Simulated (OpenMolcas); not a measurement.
# Eu²⁺ among point charges: CASSCF levels and susceptibility

Aim: the splitting of the states of Eu²⁺ in the field of 2 point charges, its lowest levels with spin-orbit coupling and its magnetic susceptibility.

Method: state-averaged CASSCF, spin-orbit coupling by RASSI with atomic mean-field integrals. Code: OpenMolcas 26.06.

## 1. The atom as given

* Species: Eu²⁺ (europium, Z = 63, 61 electrons)
* Basis: ANO-RCC-VDZP [7s6p4d2f1g], 68 functions
* Scalar Hamiltonian: DKH2, point nucleus
* Inactive shells: 1s 2s 2p 3s 3p 3d 4s 4p 4d 5s 5p
* Active space: 7 electrons in 7 orbitals (4f)
* Some configurations of this space: 4f⁷
* Orbitals: optimised for the highest spin of each parity, averaged over all roots

The outer shells:

4f7
```
4f [↑ ][↑ ][↑ ][↑ ][↑ ][↑ ][↑ ]
```

The ion sits among 2 point charges of -2 e arranged as a linear pair (D∞h), 2.36 Å from the ion.

Each step is its own input file, run in one work folder so that later steps find the files of earlier ones. Labels, J, g values, rates, χT and fits are worked out afterwards by a script from the matrices that RASSI stores. The input lists half of the charges; inversion (Group=XYZ) makes the rest.

## 2. One- and two-electron integrals

File a.inp:

```
&GATEWAY
Coord
1

Eu 0.0 0.0 0.0
Basis=ANO-RCC-VDZP
Group=XYZ
NoMove
AngMom=0.0 0.0 0.0
AMFI
XField
1 Angstrom 0
0.000000 0.000000 2.360000 -2.000000
&SEWARD
```

On the command line:

```bash
> OMP_NUM_THREADS=1 MOLCAS_MEM=2252 MOLCAS_PROJECT=a pymolcas a.inp > a.log
```

The program printed:

```text
Basis set label: EU.ANO-RCC...7S6P4D2F1G.

      Electronic valence basis set:
      ------------------
      Associated Effective Charge  63.000000 au
      Associated Actual Charge     63.000000 au
      Nuclear Model: Point charge

      Shell  nPrim  nBasis  Cartesian Spherical Contaminant
         s      25       7        X
         p      22       6        X
         d      15       4                 X
         f      11       2                 X
         g       4       1                 X
                  Relativistic Douglas-Kroll-Hess integrals:
                    - DKH order of Hamiltonian: 2
                    - DKH order of Properties : 0
                  Atomic mean-field integrals
```

## 3. CASSCF: octets of odd parity, 1 root

File a.inp:

```
&RASSCF
FileOrb=start.orb
Symmetry=2
Spin=8
nActEl=7 0 0
Inactive=15 12
Ras2=0 7
CIRoot=1 1 1
SDav=1
CIMx=300
Iter=120 100
PrWF=0.3
OrbListing=Nothing
MaxOrb=0
>>> COPY $Project.JobIph JOB001
```

start.orb holds the contracted functions of the basis, ordered by shell, or the orbitals of the step before.

The program printed (excerpt; [...] marks lines left out):

```text
[...]
      Number of active orbitals                  7
[...]
      Spin quantum number                      3.5
[...]
      Active orbitals                            0   7
[...]
      Number of CSFs                             1
      Number of root(s) required                 1
[...]
      Convergence after 10 iterations
[...]
      Natural orbitals and occupation numbers for root  1
      sym 2:   1.000000   1.000000   1.000000   1.000000   1.000000   1.000000   1.000000
::    RASSCF root number  1 Total energy: -10836.18029098
```

## 4. Reference wave functions, sextets of odd parity, 48 roots

File a.inp:

```
&RASSCF
FileOrb=start.orb
Symmetry=2
Spin=6
nActEl=7 0 0
Inactive=15 12
Ras2=0 7
CIRoot=48 48 1
SDav=48
CIMx=300
Iter=120 100
PrWF=0.3
OrbListing=Nothing
MaxOrb=0
CIOnly
>>> COPY $Project.JobIph JOB002
```

The program printed (excerpt; [...] marks lines left out):

```text
[...]
      Number of active orbitals                  7
[...]
      Spin quantum number                      2.5
[...]
      Active orbitals                            0   7
[...]
      Number of CSFs                            48
      Number of root(s) required                48
[...]
      Natural orbitals and occupation numbers for root  1
      sym 2:   1.000000   1.000000   1.000000   1.000000   1.000000   1.000000   1.000000
      Natural orbitals and occupation numbers for root  2
      sym 2:   1.080266   0.993736   0.931170   0.896632   1.026303   0.996799   1.075094
      Natural orbitals and occupation numbers for root  3
      sym 2:   1.080266   0.993736   1.026303   0.896632   0.931170   0.996799   1.075094
::    RASSCF root number  1 Total energy: -10836.01184926
::    RASSCF root number  2 Total energy: -10836.01162867
::    RASSCF root number  3 Total energy: -10836.01162867
[...]
::    RASSCF root number 27 Total energy: -10835.91131085
::    RASSCF root number 28 Total energy: -10835.90985791
::    RASSCF root number 29 Total energy: -10835.90985791
::    RASSCF root number 30 Total energy: -10835.90677191
```

CIOnly: the orbitals of an earlier block are kept, and only the CI is solved.

## 5. RASSI: spin-orbit coupling between the states

File a.inp:

```
&RASSI
NrOfJobIphs=2 1 21
1
1 2 3 4 5 6 7 8 9 10 11 12 13 14 15 16 17 18 19 20 21
IphNames
JOB001
JOB002
EJob
SpinOrbit
DIPRint=1.0
SOCoupling=1000.0
Subsets=2
Property=9
'ANGMOM' 1 'ANGMOM' 2 'ANGMOM' 3 'MLTPL  1' 1 'MLTPL  1' 2 'MLTPL  1' 3
'AMFI' 1 'AMFI' 2 'AMFI' 3
SOProperty=3
'ANGMOM' 1 'ANGMOM' 2 'ANGMOM' 3
```

On the command line:

```bash
> OMP_NUM_THREADS=1 MOLCAS_MEM=2252 MOLCAS_PROJECT=a pymolcas a.inp > a.log
```

The program printed:

```text
SPIN-FREE ENERGIES:
  (Shifted by EMIN (a.u.) =     -10836.1802909777)

 SF State       Relative EMIN(au)   Rel lowest level(eV)    D:o, cm**(-1)      L_eff

     1             0.0000000000        0.0000000000              0.0000         0.0
     2             0.1684417178        4.5835326422          36968.6839         1.0
     3             0.1686623041        4.5895351008          37017.0970         1.1
     4             0.1686623041        4.5895351008          37017.0970         1.1
     5             0.1795517129        4.8858510101          39407.0460         6.0
     6             0.1795517129        4.8858510101          39407.0460         6.0
     7             0.1795937187        4.8869940468          39416.2652         6.0
     8             0.1795937187        4.8869940468          39416.2652         6.0
     9             0.1799750219        4.8973698355          39499.9516         6.0
    10             0.1799750219        4.8973698355          39499.9516         6.0
    11             0.1807034215        4.9171905973          39659.8168         6.0
    12             0.1807034215        4.9171905973          39659.8168         6.0
    13             0.1816344247        4.9425244859          39864.1484         6.0
    14             0.1816344247        4.9425244859          39864.1484         6.0
    15             0.1824763026        4.9654331518          40048.9193         6.0
    16             0.1824763026        4.9654331518          40048.9193         6.0
    17             0.1827973719        4.9741698906          40119.3858         6.0
    18             0.2016634106        5.4875409570          44260.0027         2.0
    19             0.2035500843        5.5388799639          44674.0797         2.0
    20             0.2035500843        5.5388799639          44674.0797         2.0
    21             0.2036453905        5.5414733785          44694.9970         2.0
    22             0.2036453905        5.5414733785          44694.9970         2.0
     Dipole printing threshold changed to   1.00000000E+00
Eigenvalues of complex Hamiltonian:
   -----------------------------------
  (Shifted by EMIN (a.u.) =     -10836.1802909777)

 SO State       Relative EMIN(au)   Rel lowest level(eV)    D:o, cm**(-1)     J-value

     1            -0.0029287246        0.0000000000              0.0000         1.4
     2            -0.0029287246        0.0000000000              0.0000         1.4
     3            -0.0028985222        0.0008218474              6.6286         2.6
     4            -0.0028985222        0.0008218474              6.6286         2.6
     5            -0.0028783412        0.0013710009             11.0579         3.2
     6            -0.0028783412        0.0013710009             11.0579         3.2
     7            -0.0028682372        0.0016459445             13.2754         3.5
     8            -0.0028682372        0.0016459445             13.2754         3.5
     9             0.1631786213        4.5200111476          36456.3485         1.3
    10             0.1631786213        4.5200111476          36456.3485         1.3
    11             0.1639542110        4.5411160183          36626.5708         1.9
    12             0.1639542110        4.5411160183          36626.5708         1.9
    13             0.1643966112        4.5531543403          36723.6664         1.5
    14             0.1643966112        4.5531543403          36723.6664         1.5
    15             0.1650780592        4.5716974842          36873.2269         1.9
    16             0.1650780592        4.5716974842          36873.2269         1.9
    17             0.1668675473        4.6203919364          37265.9742         2.4
    18             0.1668675473        4.6203919364          37265.9742         2.4
    19             0.1673601659        4.6337967713          37374.0915         2.5
    20             0.1673601659        4.6337967713          37374.0915         2.5
    21             0.1678709271        4.6476952907          37486.1906         2.5
    22             0.1678709271        4.6476952907          37486.1906         2.5
    23             0.1703722534        4.7157598481          38035.1683         3.3
    24             0.1703722534        4.7157598481          38035.1683         3.3
    25             0.1704216374        4.7171036547          38046.0068         2.3
    26             0.1704216374        4.7171036547          38046.0068         2.3
    27             0.1787805374        4.9445609104          39880.5733         2.6
    28             0.1787805374        4.9445609104          39880.5733         2.6
    29             0.1788432546        4.9462675339          39894.3381         2.2
    30             0.1788432546        4.9462675339          39894.3381         2.2
    31             0.1789500208        4.9491727904          39917.7706         2.8
    32             0.1789500208        4.9491727904          39917.7706         2.8
    33             0.1789958528        4.9504199406          39927.8295         1.9
    34             0.1789958528        4.9504199406          39927.8295         1.9
    35             0.1792184124        4.9564760968          39976.6757         1.6
    36             0.1792184124        4.9564760968          39976.6757         1.6
    37             0.1793591708        4.9603063275          40007.5686         4.4
    38             0.1793591708        4.9603063275          40007.5686         4.4
    39             0.1794453416        4.9626511559          40026.4809         3.9
    40             0.1794453416        4.9626511559          40026.4809         3.9
    41             0.1795517129        4.9655456651          40049.8267         2.5
Weights of the five most important spin-orbit-free states for each spin-orbit state.

 SO State  Total energy (au)           Spin-free states, spin, and weights
 -------------------------------------------------------------------------------------------------------
    1        -0.002929       1 3.5  0.9831    4 2.5  0.0083    3 2.5  0.0083   19 2.5  0.0001   20 2.5  0.0001
    2        -0.002929       1 3.5  0.9831    4 2.5  0.0083    3 2.5  0.0083   19 2.5  0.0001   20 2.5  0.0001
    3        -0.002899       1 3.5  0.9833    4 2.5  0.0058    3 2.5  0.0058    2 2.5  0.0047   19 2.5  0.0002
    4        -0.002899       1 3.5  0.9833    4 2.5  0.0058    3 2.5  0.0058    2 2.5  0.0047   19 2.5  0.0002
    5        -0.002878       1 3.5  0.9835    2 2.5  0.0078    4 2.5  0.0042    3 2.5  0.0042   19 2.5  0.0002
    6        -0.002878       1 3.5  0.9835    2 2.5  0.0078    4 2.5  0.0042    3 2.5  0.0042   19 2.5  0.0002
    7        -0.002868       1 3.5  0.9835    2 2.5  0.0093    3 2.5  0.0033    4 2.5  0.0033   20 2.5  0.0002
    8        -0.002868       1 3.5  0.9835    2 2.5  0.0093    3 2.5  0.0033    4 2.5  0.0033   20 2.5  0.0002
    9         0.163179       2 2.5  0.3916    3 2.5  0.2666    4 2.5  0.2666   21 2.5  0.0161   22 2.5  0.0161
   10         0.163179       2 2.5  0.3916    3 2.5  0.2666    4 2.5  0.2666   21 2.5  0.0161   22 2.5  0.0161
   11         0.163954       2 2.5  0.3777    3 2.5  0.2788    4 2.5  0.2788   22 2.5  0.0190   21 2.5  0.0190
   12         0.163954       2 2.5  0.3777    3 2.5  0.2788    4 2.5  0.2788   22 2.5  0.0190   21 2.5  0.0190
```

These steps: 31 s of run time, 1 thread of Intel Xeon 6975P-C (Granite Rapids), shared host.

States without spin-orbit coupling:

```csv
state,degeneracy,E (cm-1),free-ion L (%)
8Sigma,1,0,S (100)
6Sigma,1,36969,P (100)
6Pi,2,37017,P (96)
6I,2,39407,I (100)
6H,2,39416,I (100)
6Gamma,2,39500,I (100)
6Phi,2,39660,I (100)
6Delta,2,39864,I (100)
6Pi,2,40049,I (100)
6Sigma,1,40119,I (100)
6Sigma,1,44260,D (100)
6Pi,2,44674,D (96)
6Delta,2,44695,D (100)
```

With spin-orbit coupling:

| E (cm-1) | Degeneracy | 2S+1 | J | abs mJ (%) | g |
| --- | --- | --- | --- | --- | --- |
| 0.0 | 2 | 8 | 3.50 | 7/2 (100) | 0.00 0.00 13.98 |
| 6.6 | 2 | 8 | 3.50 | 5/2 (100) | 0.00 0.00 9.99 |
| 11.1 | 2 | 8 | 3.50 | 3/2 (100) | 0.00 0.00 5.99 |
| 13.3 | 2 | 8 | 3.50 | 1/2 (100) | 2.00 7.99 7.99 |
| 36456 | 2 | 6 | 2.60 | 5/2 (100) | 0.00 0.00 8.75 |
| 36627 | 2 | 6 | 2.31 | 3/2 (100) | 0.00 0.00 4.72 |
| 36724 | 2 | 6 | 3.52 | 7/2 (100) | 0.00 0.00 11.96 |
| 36873 | 2 | 6 | 1.97 | 1/2 (100) | 0.98 2.40 2.40 |
| 37266 | 2 | 6 | 2.42 | 1/2 (100) | 2.68 2.90 2.90 |
| 37374 | 2 | 6 | 3.44 | 5/2 (100) | 0.00 0.00 9.15 |
| 37486 | 2 | 6 | 2.88 | 3/2 (100) | 0.00 0.00 5.82 |
| 38035 | 2 | 6 | 3.34 | 1/2 (100) | 2.30 6.46 6.46 |
| 38046 | 2 | 6 | 2.67 | 3/2 (100) | 0.00 0.00 7.34 |
| 39881 | 2 | 6 | 6.70 | 13/2 (100) | 0.00 0.00 16.32 |
| 39894 | 2 | 6 | 5.62 | 11/2 (100) | 0.00 0.00 12.21 |
| 39918 | 2 | 6 | 7.71 | 15/2 (100) | 0.00 0.00 19.50 |
| 39928 | 2 | 6 | 4.60 | 9/2 (100) | 0.00 0.00 7.89 |
| 39977 | 2 | 6 | 3.60 | 7/2 (100) | 0.00 0.00 3.40 |
| 40008 | 2 | 6 | 7.66 | 13/2 (100) | 0.00 0.00 16.42 |
| 40026 | 2 | 6 | 6.57 | 11/2 (100) | 0.00 0.00 12.74 |
| 40050 | 2 | 6 | 8.50 | 17/2 (100) | 0.00 0.00 22.01 |
| 40057 | 2 | 6 | 5.63 | 9/2 (100) | 0.00 0.00 8.42 |
| 40086 | 2 | 6 | 4.69 | 7/2 (100) | 0.00 0.00 4.16 |
| 40095 | 2 | 6 | 8.30 | 15/2 (100) | 0.00 0.00 18.52 |

Principal g values are given for doublets only; a zero marks a field direction without first-order Zeeman splitting.

Powder χT (cm³ K/mol): 6.82 at 2 K, 7.43 at 5 K, 7.72 at 10 K, 7.82 at 20 K, 7.85 at 50 K, 7.86 at 100 K, 7.86 at 150 K, 7.86 at 200 K, 7.86 at 250 K, 7.86 at 300 K.

Stevens parameters of the J = 7/2 multiplet, 13 cm⁻¹ wide (cm⁻¹): B20 = -3.687e-01, B40 = 7.193e-06, B60 = 2.352e-09.

Orbitals of the lowest block (energies include the constant potential of the surroundings):

```csv
shell,space,energy (hartree),mean occupation,⟨r²⟩ (bohr²)
1s,inactive,-1789.2333,2.000,0.000645
2s,inactive,-297.9179,2.000,0.0106
2p,inactive,-265.7444,6.000,0.00853
3s,inactive,-67.0369,2.000,0.0706
3p,inactive,-56.7502,6.000,0.0707
3d,inactive,-42.7233,10.000,0.0598
4s,inactive,-13.7742,2.000,0.363
4p,inactive,-10.2829,6.000,0.409
4d,inactive,-5.2471,10.000,0.502
4f,RAS2,,7.000,1.02
5s,inactive,-1.5905,2.000,2.25
5p,inactive,-0.6676,6.000,3.08
```

## 6. What came out

| quantity | value |
| --- | --- |
| method | CASSCF |
| spin-free ground state | 8Sigma, 1-fold in its orbital part |
| lowest level | 2-fold, g = 0.00, 0.00, 13.98 |
| next level | 6.6 cm⁻¹ |
| χT at 300 K | 7.86 cm³ K/mol |
| effective moment at 300 K | 7.93 μB |

The spin-free ground state (8Sigma) comes to 100 % from free-ion S terms and keeps the highest spin of the shell. The sextets rest on orbitals optimised for another spin in at least one step, which raises them against the optimised states. Not all states of the active space went into the spin-orbit step. Terms of lower spin are left out of the spin-orbit mixing, so the small splitting that they give the half-filled shell's ground term is missing or unsound. High states of lower spin are left out of the spin-orbit mixing, and CASSCF puts spin-flip levels too high. This is an electrostatic model: the charges have no orbitals.
